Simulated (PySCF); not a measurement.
**SiNH2Cl2O (SMILES N[Si]([O])(Cl)Cl): levels of theory compared**

We compute a comparison of 5 runs (UHF/STO-3G, UHF/3-21G, UB3LYP/6-31G*, UB3LYP/cc-pVDZ, UPBE0/def2-SVP) of SiNH2Cl2O. Input form: a Python script.

The calculation is run with PySCF 2.14.0.

### Step 1. The structure to begin with

SiNH2Cl2O has 7 atoms, charge 0, and is taken as a doublet. SMILES: `N[Si]([O])(Cl)Cl`. The coordinates come from a PBE0-D4/def2-TZVP relaxation. This is one conformer, not always the lowest.

Bond lengths: N1–Si2 1.706 Å, Si2–O3 1.616 Å, Si2–Cl4 2.028 Å, Si2–Cl5 2.028 Å, N1–H6 1.009 Å, N1–H7 1.009 Å. Angles: N1–Si2–O3 100.7°, N1–Si2–Cl4 110.0°, N1–Si2–Cl5 109.9°, O3–Si2–Cl4 113.4°, O3–Si2–Cl5 113.4°, Cl4–Si2–Cl5 109.1°, Si2–N1–H6 119.9°, Si2–N1–H7 119.9°, H6–N1–H7 112.5°.

### Step 2. Energy and gradient at UHF/STO-3G (run 1)

The input, calc.py:

```python
from pyscf import gto

mol = gto.Mole()
mol.atom = '''
N    0.430000  -0.083200   0.976600
Si  -0.271600   0.056200  -0.572500
O    0.783100  -0.791700  -1.455700
Cl  -2.137300  -0.738800  -0.562700
Cl  -0.384500   2.009200  -1.107200
H    1.264300   0.438800   1.199800
H    0.377400  -0.958600   1.475900
'''
mol.max_memory = 1860
mol.basis = 'sto-3g'
mol.spin = 1
mol.verbose = 4
mol.build()

mf = mol.UHF()
mf.conv_tol = 1e-10
mf.kernel()
if not mf.converged:
    mf = mf.newton().run(mf.mo_coeff, mf.mo_occ)

etot = mf.e_tot
print('E(%s) = %.9f' % ('HF', etot))
grad = mf.nuc_grad_method().kernel()
mf.analyze()
```

Run with:

```console
$ OMP_NUM_THREADS=1 python calc.py
```

Log:

```text
PySCF version 2.14.0

[... 111 lines left out ...]
converged SCF energy = -1323.62316916481  <S^2> = 0.75479459  2S+1 = 2.0047889
[... 16 lines left out ...]
Nuclear Repulsion Energy =             364.152728823297878
[... 1 line left out ...]
Two-electron Energy =                  872.780186781318662
[... 1 line left out ...]
DFT Exchange-Correlation Energy =      -91.598779922073504
[... 4 lines left out ...]
MO #2   energy= -103.679999977523  | -103.680020993761  occ= 1 | 1
[... 2 lines left out ...]
MO #39  energy= 0.735521828869154  | 0.737136227756512  occ= 0 | 0
[... 67 lines left out ...]
Dipole moment(X, Y, Z, Debye):  2.28996, -1.26266,  0.99422
```

It took 2 s on 1 thread of Intel Xeon Platinum 8488C (Sapphire Rapids), shared host; peak memory 0.12 GiB.

### Step 3. Energy and gradient at UHF/3-21G (run 2)

The input, start.xyz:

```xyz
7

N      0.430000    -0.083200     0.976600
Si    -0.271600     0.056200    -0.572500
O      0.783100    -0.791700    -1.455700
Cl    -2.137300    -0.738800    -0.562700
Cl    -0.384500     2.009200    -1.107200
H      1.264300     0.438800     1.199800
H      0.377400    -0.958600     1.475900
```

The input, run.py:

```python
import pyscf.grad
from pyscf import gto, scf

mol = gto.Mole()
mol.atom = 'start.xyz'
mol.spin = 1
mol.charge = 0
mol.basis = '3-21g'
mol.verbose = 3
mol.max_memory = 1860
mol.build()

mf = scf.UHF(mol)
mf.conv_tol = 1e-10
mf.kernel()
if not mf.converged:
    mf = mf.newton().run(mf.mo_coeff, mf.mo_occ)

etot = mf.e_tot
print('E(%s) = %.9f' % ('HF', etot))
grad = mf.Gradients().kernel()
dip = mf.dip_moment()
pop, q = mf.mulliken_pop()
```

Run with:

```console
$ OMP_NUM_THREADS=1 python run.py
```

Log:

```text
converged SCF energy = -1331.85634272685  <S^2> = 0.75532729  2S+1 = 2.0053202
E(HF) = -1331.856342727
--------------- UHF gradients ---------------
         x                y                z
0 N    -0.0119605034     0.0065802788    -0.0052212786
1 Si     0.0080788746    -0.0170950070    -0.0601447980
2 O    -0.0453371575     0.0396585281     0.0539960085
3 Cl     0.0378872158     0.0185140413     0.0023657158
4 Cl     0.0006729371    -0.0398998987     0.0139507461
5 H     0.0073249720    -0.0007340156    -0.0031017104
6 H     0.0033336614    -0.0070239270    -0.0018446834
----------------------------------------------
Dipole moment(X, Y, Z, Debye):  1.96587, -0.88851,  1.83726
 ** Mulliken pop       alpha | beta **
pop of  0 N 1s        0.99339 | 0.99331
pop of  0 N 2s        0.17645 | 0.17429
pop of  0 N 3s        0.66610 | 0.66228
pop of  0 N 2px       0.31749 | 0.31266
pop of  0 N 2py       0.30380 | 0.29712
pop of  0 N 2pz       0.32115 | 0.29186
pop of  0 N 3px       0.44319 | 0.44526
pop of  0 N 3py       0.40971 | 0.40850
pop of  0 N 3pz       0.44772 | 0.42524
pop of  1 Si 1s        0.99922 | 0.99924
pop of  1 Si 2s        0.98447 | 0.98487
pop of  1 Si 3s        0.36835 | 0.38198
pop of  1 Si 4s        0.00832 | 0.01400
pop of  1 Si 2px       0.97774 | 0.97804
pop of  1 Si 2py       0.97754 | 0.97774
pop of  1 Si 2pz       0.97800 | 0.97847
pop of  1 Si 3px       0.23955 | 0.25286
pop of  1 Si 3py       0.23817 | 0.24723
pop of  1 Si 3pz       0.22087 | 0.23743
pop of  1 Si 4px       0.04660 | 0.06023
pop of  1 Si 4py       0.04135 | 0.05485
pop of  1 Si 4pz       0.05529 | 0.04190
pop of  2 O 1s        0.99347 | 0.99330
pop of  2 O 2s        0.22858 | 0.21351
pop of  2 O 3s        0.77072 | 0.76844
pop of  2 O 2px       0.40050 | 0.29469
pop of  2 O 2py       0.40842 | 0.38130
pop of  2 O 2pz       0.44231 | 0.07855
pop of  2 O 3px       0.48454 | 0.38612
pop of  2 O 3py       0.49533 | 0.49155
pop of  2 O 3pz       0.49576 | 0.10477
pop of  3 Cl 1s        0.99929 | 0.99929
pop of  3 Cl 2s        0.97942 | 0.97943
pop of  3 Cl 3s        0.55627 | 0.55625
pop of  3 Cl 4s        0.47373 | 0.47274
pop of  3 Cl 2px       0.98263 | 0.98266
pop of  3 Cl 2py       0.98492 | 0.98491
pop of  3 Cl 2pz       0.98541 | 0.98536
pop of  3 Cl 3px       0.46142 | 0.46237
pop of  3 Cl 3py       0.52540 | 0.52527
pop of  3 Cl 3pz       0.53838 | 0.53673
pop of  3 Cl 4px       0.36158 | 0.36113
pop of  3 Cl 4py       0.42513 | 0.42444
pop of  3 Cl 4pz       0.44510 | 0.44408
pop of  4 Cl 1s        0.99929 | 0.99929
pop of  4 Cl 2s        0.97942 | 0.97943
pop of  4 Cl 3s        0.55625 | 0.55624
pop of  4 Cl 4s        0.47375 | 0.47275
pop of  4 Cl 2px       0.98542 | 0.98545
pop of  4 Cl 2py       0.98227 | 0.98225
pop of  4 Cl 2pz       0.98526 | 0.98524
pop of  4 Cl 3px       0.53995 | 0.54078
pop of  4 Cl 3py       0.45032 | 0.44951
pop of  4 Cl 3pz       0.53492 | 0.53411
pop of  4 Cl 4px       0.44263 | 0.44247
pop of  4 Cl 4py       0.35052 | 0.34867
pop of  4 Cl 4pz       0.43869 | 0.43857
pop of  5 H 1s        0.21317 | 0.21534
pop of  5 H 2s        0.10109 | 0.10416
pop of  6 H 1s        0.21317 | 0.21534
pop of  6 H 2s        0.10110 | 0.10418
In total            33.00000 | 32.00000
 ** Mulliken atomic charges   ( Nelec_alpha | Nelec_beta ) **
charge of  0N =     -1.08951  (     4.07900      4.01052 )
charge of  1Si =      1.65570  (     6.13548      6.20882 )
charge of  2O =     -0.43185  (     4.71963      3.71222 )
charge of  3Cl =     -0.43332  (     8.71865      8.71466 )
charge of  4Cl =     -0.43346  (     8.71870      8.71475 )
charge of  5H =      0.36624  (     0.31426      0.31950 )
charge of  6H =      0.36620  (     0.31428      0.31952 )
```

It took 2.2 s on 1 thread of Intel Xeon Platinum 8488C (Sapphire Rapids), shared host; peak memory 0.13 GiB.

Run 3 isn't shown in full; the table further down has it.

### Step 4. Energy and gradient at UB3LYP/cc-pVDZ (run 4)

The input, input.py:

```python
import pyscf.grad
from pyscf import gto, dft

system = gto.M(
    atom='''
N      0.430000    -0.083200     0.976600
Si    -0.271600     0.056200    -0.572500
O      0.783100    -0.791700    -1.455700
Cl    -2.137300    -0.738800    -0.562700
Cl    -0.384500     2.009200    -1.107200
H      1.264300     0.438800     1.199800
H      0.377400    -0.958600     1.475900
''',
    max_memory=1860,
    basis='cc-pvdz',
    verbose=4,
    charge=0,
    spin=1,
)

ks = dft.UKS(system, xc='b3lyp')
ks.grids.level = 5
ks.conv_tol = 1e-10
ks.kernel()
if not ks.converged:
    ks = ks.newton().run(ks.mo_coeff, ks.mo_occ)

e_tot = ks.e_tot
print('E = %.10f Eh' % e_tot)
grad = ks.Gradients().kernel()
ks.analyze()
```

Run with:

```console
$ OMP_NUM_THREADS=1 python input.py
```

Log:

```text
PySCF version 2.14.0

[... 127 lines left out ...]
converged SCF energy = -1341.21569792793  <S^2> = 0.75660435  2S+1 = 2.0065935
[... 17 lines left out ...]
Nuclear Repulsion Energy =             364.152728823297878
[... 1 line left out ...]
Two-electron Energy =                  871.710692720774887
[... 1 line left out ...]
DFT Exchange-Correlation Energy =      -93.863400076202055
[... 4 lines left out ...]
MO #2   energy= -101.546619729586  | -101.54657077275   occ= 1 | 1
[... 2 lines left out ...]
MO #92  energy= 3.0409765093402    | 3.07018605022798   occ= 0 | 0
[... 120 lines left out ...]
Dipole moment(X, Y, Z, Debye):  0.98159, -0.03784,  2.96122
```

Wall time 50 s (1 thread of Intel Xeon Platinum 8488C (Sapphire Rapids), shared host); peak memory 0.92 GiB.

### Step 5. Energy and gradient at UPBE0/def2-SVP (run 5)

The input, calc.py:

```python
import pyscf.grad
from pyscf import gto, dft

mol = gto.M(
    atom=[
    ('N', (0.430000, -0.083200, 0.976600)),
    ('Si', (-0.271600, 0.056200, -0.572500)),
    ('O', (0.783100, -0.791700, -1.455700)),
    ('Cl', (-2.137300, -0.738800, -0.562700)),
    ('Cl', (-0.384500, 2.009200, -1.107200)),
    ('H', (1.264300, 0.438800, 1.199800)),
    ('H', (0.377400, -0.958600, 1.475900)),
],
    spin=1,
    basis='def2-svp',
    max_memory=1860,
    verbose=3,
    charge=0,
)

mf = dft.UKS(mol)
mf.xc = 'pbe0'
mf.grids.level = 5
mf.conv_tol = 1e-10
mf.kernel()
if not mf.converged:
    mf = mf.newton().run(mf.mo_coeff, mf.mo_occ)

etot = mf.e_tot
print(f'total energy: {etot:.8f} hartree')
grad = mf.Gradients().kernel()
mf.analyze()
```

Run with:

```console
$ OMP_NUM_THREADS=1 python calc.py
```

Log:

```text
converged SCF energy = -1340.12392132955  <S^2> = 0.75711116  2S+1 = 2.0070986
total energy: -1340.12392133 hartree
--------------- UKS gradients ---------------
         x                y                z
0 N     0.0017058610    -0.0014742554    -0.0021638155
1 Si     0.0052008218    -0.0037161855    -0.0019451176
2 O    -0.0089575858     0.0072579312     0.0077302708
3 Cl     0.0063059764     0.0026648805    -0.0002631250
4 Cl     0.0003811981    -0.0066872710     0.0015989767
5 H    -0.0049241112    -0.0031141695    -0.0016720571
6 H     0.0002774415     0.0050681673    -0.0032894093
----------------------------------------------
**** MO energy ****
                             alpha | beta                alpha | beta
MO #1   energy= -101.686852740425  | -101.68680948687   occ= 1 | 1
MO #2   energy= -101.686804925519  | -101.686762118543  occ= 1 | 1
MO #3   energy= -66.3376787950648  | -66.3379732414038  occ= 1 | 1
MO #4   energy= -19.2502284372509  | -19.2283200348673  occ= 1 | 1
MO #5   energy= -14.4318120050699  | -14.4258769414252  occ= 1 | 1
MO #6   energy= -9.54006627916949  | -9.540028672781    occ= 1 | 1
MO #7   energy= -9.54003390651684  | -9.53999688603319  occ= 1 | 1
MO #8   energy= -7.27869457489275  | -7.27870546115769  occ= 1 | 1
MO #9   energy= -7.27866480334201  | -7.27867602979409  occ= 1 | 1
MO #10  energy= -7.27289170199766  | -7.27272208252323  occ= 1 | 1
MO #11  energy= -7.27285876583111  | -7.27269246287368  occ= 1 | 1
MO #12  energy= -7.27251284302424  | -7.27247220334918  occ= 1 | 1
MO #13  energy= -7.27248313307975  | -7.27244367779789  occ= 1 | 1
MO #14  energy= -5.42040115919914  | -5.42081150435648  occ= 1 | 1
MO #15  energy= -3.75936127465401  | -3.75968468294755  occ= 1 | 1
MO #16  energy= -3.7579067352969   | -3.758475904609    occ= 1 | 1
[... 68 lines of this table left out ...]
MO #85  energy= 2.59240164810726   | 2.66066828474688   occ= 0 | 0
MO #86  energy= 2.60109164342472   | 2.66420281814851   occ= 0 | 0
MO #87  energy= 2.71393831988125   | 2.72697436685358   occ= 0 | 0
MO #88  energy= 2.74400779714808   | 2.76388956173431   occ= 0 | 0
MO #89  energy= 2.75052361118619   | 2.7990588338898    occ= 0 | 0
MO #90  energy= 3.07789675881871   | 3.08878823440871   occ= 0 | 0
MO #91  energy= 3.16950687854266   | 3.19702017001465   occ= 0 | 0
MO #92  energy= 3.26686295051489   | 3.26987091338484   occ= 0 | 0

To work with the spin densities directly, `use mulliken_meta_spin()` only printing them here.

 ** Mulliken spin pop alpha/beta on meta-lowdin orthogonal AOs **
 ** Mulliken Spin Density (per atom)  **
spin density of  0 N =      0.24651
spin density of  1 Si =     -0.05173
spin density of  2 O =      0.81021
spin density of  3 Cl =      0.00451
spin density of  4 Cl =      0.00444
spin density of  5 H =     -0.00697
spin density of  6 H =     -0.00697
 ** Mulliken pop alpha/beta on meta-lowdin orthogonal AOs **
 ** Mulliken atomic charges   ( Nelec_alpha | Nelec_beta ) **
charge of  0N =     -0.60376  (     3.92513      3.67862 )
charge of  1Si =      1.12420  (     6.41204      6.46377 )
charge of  2O =     -0.50251  (     4.65636      3.84615 )
charge of  3Cl =     -0.25626  (     8.63038      8.62587 )
charge of  4Cl =     -0.25637  (     8.63041      8.62596 )
charge of  5H =      0.24736  (     0.37284      0.37981 )
charge of  6H =      0.24733  (     0.37285      0.37982 )
Dipole moment(X, Y, Z, Debye):  0.95921, -0.06142,  2.77049
```

Wall time 41 s (1 thread of Intel Xeon Platinum 8488C (Sapphire Rapids), shared host); peak memory 0.92 GiB.

### Step 6. Overview of the runs

```
run                                level  integration grid   energy (Eh)  dipole moment (D)  HOMO energy (eV)  LUMO energy (eV)  wall time
  1                           UHF/STO-3G                 –  -1323.623169               2.80             -9.72              6.25        2 s
  2                            UHF/3-21G                 –  -1331.856343               2.83            -12.21              0.81      2.2 s
  3  UB3LYP/6-31G* (spherical functions)                 5  -1341.148236               3.32             -8.42             -5.06       47 s
  4                       UB3LYP/cc-pVDZ                 5  -1341.215698               3.12             -8.28             -4.89       50 s
  5                       UPBE0/def2-SVP                 5  -1340.123921               2.93             -8.67             -4.60       41 s
```

### Step 7. What came out

| quantity | value |
| --- | --- |
| run 5: total energy | -1340.12392 Eh |
| run 5: dipole moment | 2.93 D |
| run 5: HOMO energy (highest over α and β) | -8.67 eV |
| run 5: LUMO energy (lowest over α and β) | -4.60 eV |
| run 5: ⟨S²⟩ | 0.757 |
| run 5: largest force on an atom | 0.714 eV/Å |

**Reading.** The dipole moment (its size) runs from 2.80 D (UHF/STO-3G) to 3.32 D (UB3LYP/6-31G*). The two ends differ in method and basis. Totals of different functionals can't be ranked against each other. In run 1 the basis is minimal, so the values are rough. All runs together took 2.4 min, the longest 50 s.
